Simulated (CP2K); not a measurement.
**GFN1-xTB run of C2H5BO2 (SMILES BC(=O)OC)**

What is the vertical electron affinity of C2H5BO2 at GFN1-xTB? 

The results are computed with CP2K 2026.2.

2 further runs of the same task are left out: 1 that didn't finish, 1 set aside as unsound or not needed.

## Step 1: Starting point

C2H5BO2: 10 atoms, total charge 0, spin state singlet. SMILES: `BC(=O)OC`. The shape is that of a GFN2-xTB optimisation. This is one conformer, not always the lowest.

Bond lengths: B1–C2 1.598 Å, C2–O3 1.213 Å, C2–O4 1.348 Å, O4–C5 1.420 Å, B1–H6 1.163 Å, B1–H7 1.163 Å, C5–H8 1.092 Å, C5–H9 1.087 Å, C5–H10 1.092 Å. Some angles: B1–C2–O3 126.6°, B1–C2–O4 112.4°, O3–C2–O4 121.0°, C2–O4–C5 116.5°, C2–B1–H6 118.9°, C2–B1–H7 118.2°, O4–C5–H8 110.2°, O4–C5–H9 106.5°, O4–C5–H10 110.2°, H6–B1–H7 122.9°.

## Step 2: The energy at GFN1-xTB

Input file molecule.inp:

```
&GLOBAL
   PROJECT_NAME molecule
   RUN_TYPE ENERGY
   PRINT_LEVEL MEDIUM
&END GLOBAL

&FORCE_EVAL
   METHOD QS
   &DFT
      &QS
         METHOD XTB
         EPS_DEFAULT 1.0E-10
         &XTB
            GFN_TYPE TBLITE
            &TBLITE
               METHOD GFN1
            &END TBLITE
            CHECK_ATOMIC_CHARGES F
         &END XTB
      &END QS
      &POISSON
         PERIODIC NONE
         POISSON_SOLVER ANALYTIC
      &END POISSON
      &SCF
         SCF_GUESS ATOMIC
         EPS_SCF 1.0E-06
         MAX_SCF 150
         ADDED_MOS 2
         &DIAGONALIZATION
            ALGORITHM STANDARD
         &END DIAGONALIZATION
         &MIXING
            METHOD DIRECT_P_MIXING
            ALPHA 0.4
         &END MIXING
         &SMEAR ON
            METHOD FERMI_DIRAC
            ELECTRONIC_TEMPERATURE [K] 300
         &END SMEAR
      &END SCF
      ! extra output
      &PRINT
         &MOMENTS
            PERIODIC F
            REFERENCE COM
            MAX_MOMENT 1
         &END MOMENTS
         &MO ON
            ENERGIES T
            OCCUPATION_NUMBERS T
            NDIGITS 6
            &EACH
               QS_SCF 0
            &END EACH
            ADD_LAST NUMERIC
         &END MO
         &HIRSHFELD OFF
         &END HIRSHFELD
      &END PRINT
   &END DFT
   ! atoms, cell and kinds
   &SUBSYS
      ! box in angstrom
      &CELL
         ABC 13.4 11.7 15.4
         PERIODIC NONE
      &END CELL
      &COORD
         B     -1.034240     0.116330    -1.812640
         C      0.103840     0.109980    -0.690500
         O      1.290390     0.293850    -0.862720
         O     -0.390280    -0.127370     0.541230
         C      0.548190    -0.153050     1.607120
         H     -2.140690    -0.042360    -1.491340
         H     -0.715450     0.283540    -2.918950
         H      1.072920     0.802820     1.671460
         H     -0.020120    -0.341730     2.514030
         H      1.285440    -0.942010     1.442300
      &END COORD
      &TOPOLOGY
         &CENTER_COORDINATES
         &END CENTER_COORDINATES
      &END TOPOLOGY
   &END SUBSYS
&END FORCE_EVAL
```

On the command line:

```bash
$ OMP_NUM_THREADS=1 cp2k.psmp molecule.inp > molecule.out
```

Log:

```text
CP2K| version string:                                       CP2K version 2026.2
[...]
 GLOBAL| Method name                                                        CP2K
[...]
 GLOBAL| Run type                                                         ENERGY
[...]
                             - Atoms:                                         10
[...]
                             - Spherical basis functions:                     30
[...]
 Number of electrons:                                                         28
[...]
  *** SCF run converged in    17 steps ***
[...]
  Fermi energy:                                                -0.38058972597578
[...]
 TB_DIPOLE| Moment [Debye]         -1.61190388      -0.36052609       0.99178310
 TB_DIPOLE| Derivative [a.u.]       0.00000000       0.00000000       0.00000000
[...]
 ENERGY| Total FORCE_EVAL ( QS ) energy [hartree]            -17.678760936186567
[...]
```

Run time: 1.1 s. Hardware: 1 thread of Intel Xeon Platinum 8259CL at 2.50GHz (Skylake/Cascade Lake), shared host; peak memory 0.19 GiB.

## Step 3: The doublet anion at the same level

Input file job.inp:

```
&FORCE_EVAL
    METHOD QS
    &DFT
        CHARGE -1
        MULTIPLICITY 2
        SPIN_POLARIZED T
        &QS
            METHOD XTB
            EPS_DEFAULT 1.0E-10
            &XTB
                GFN_TYPE TBLITE
                &TBLITE
                    METHOD GFN1
                &END TBLITE
                CHECK_ATOMIC_CHARGES F
            &END XTB
        &END QS
        # cluster boundary conditions
        &POISSON
            PERIODIC NONE
            POISSON_SOLVER ANALYTIC
        &END POISSON
        &SCF
            SCF_GUESS ATOMIC
            EPS_SCF 1.0E-06
            MAX_SCF 150
            ADDED_MOS 8
            &DIAGONALIZATION
                ALGORITHM STANDARD
            &END DIAGONALIZATION
            &MIXING
                METHOD DIRECT_P_MIXING
                ALPHA 0.4
            &END MIXING
            &SMEAR ON
                METHOD FERMI_DIRAC
                ELECTRONIC_TEMPERATURE [K] 300
            &END SMEAR
        &END SCF
        &PRINT
            &MOMENTS
                PERIODIC F
                REFERENCE COM
                MAX_MOMENT 1
            &END MOMENTS
            &MO ON
                ENERGIES T
                OCCUPATION_NUMBERS T
                NDIGITS 6
                &EACH
                    QS_SCF 0
                &END EACH
                ADD_LAST NUMERIC
            &END MO
            &HIRSHFELD OFF
            &END HIRSHFELD
        &END PRINT
    &END DFT
    &SUBSYS
        # box in angstrom
        &CELL
            ABC [angstrom] 13.4 11.7 15.4
            PERIODIC NONE
        &END CELL
        &COORD
            B     -1.034240     0.116330    -1.812640
            C      0.103840     0.109980    -0.690500
            O      1.290390     0.293850    -0.862720
            O     -0.390280    -0.127370     0.541230
            C      0.548190    -0.153050     1.607120
            H     -2.140690    -0.042360    -1.491340
            H     -0.715450     0.283540    -2.918950
            H      1.072920     0.802820     1.671460
            H     -0.020120    -0.341730     2.514030
            H      1.285440    -0.942010     1.442300
        &END COORD
        &TOPOLOGY
            &CENTER_COORDINATES
            &END CENTER_COORDINATES
        &END TOPOLOGY
    &END SUBSYS
&END FORCE_EVAL

&GLOBAL
    PROJECT_NAME job
    RUN_TYPE ENERGY
    PRINT_LEVEL MEDIUM
&END GLOBAL
```

On the command line:

```bash
$ OMP_NUM_THREADS=1 cp2k.psmp -i job.inp > job.out 2>&1
```

Log:

```text
CP2K| version string:                                       CP2K version 2026.2
[...]
 GLOBAL| Method name                                                        CP2K
[...]
 GLOBAL| Run type                                                         ENERGY
[...]
                             - Atoms:                                         10
[...]
                             - Spherical basis functions:                     30
[...]
 Number of electrons:                                                         15
[...]
  *** SCF run converged in    14 steps ***
[...]
  Fermi energy:                                                -0.08041560693808
[...]
 TB_DIPOLE| Moment [Debye]          1.20622756      -0.59372568       5.33538397
 TB_DIPOLE| Derivative [a.u.]       0.00000000       0.00000000       0.00000000
[...]
 ENERGY| Total FORCE_EVAL ( QS ) energy [hartree]            -17.895425691365418
[...]
```

It took 1.1 s on 1 thread of Intel Xeon Platinum 8259CL at 2.50GHz (Skylake/Cascade Lake), shared host; peak memory 0.19 GiB.

## Step 4: Summary of results

Level: GFN1-xTB.

| quantity | value |
| --- | --- |
| singlet C2H5BO2: total energy | -17.67876 Eh |
| singlet C2H5BO2: dipole moment (from atomic charges alone) | 1.93 D |
| singlet C2H5BO2: HOMO energy | -12.21 eV |
| singlet C2H5BO2: LUMO energy | -9.46 eV |
| singlet C2H5BO2: HOMO–LUMO gap | 2.75 eV |
| doublet anion: total energy | -17.89543 Eh |
| doublet anion: HOMO energy (highest over α and β) | -2.49 eV |
| doublet anion: LUMO energy (lowest over α and β) | -1.89 eV |
| vertical electron affinity (to the doublet anion) | 5.896 eV |

At fixed nuclei the extra electron is bound by 5.90 eV (569 kJ/mol). A minimal valence basis can't be trusted even for the sign of an electron affinity. xTB total energies overstate such differences by several eV unless an empirical shift is taken off; none is applied here. The dipole (singlet C2H5BO2) comes from point charges on the atoms alone, without atomic dipoles, so it is partial.
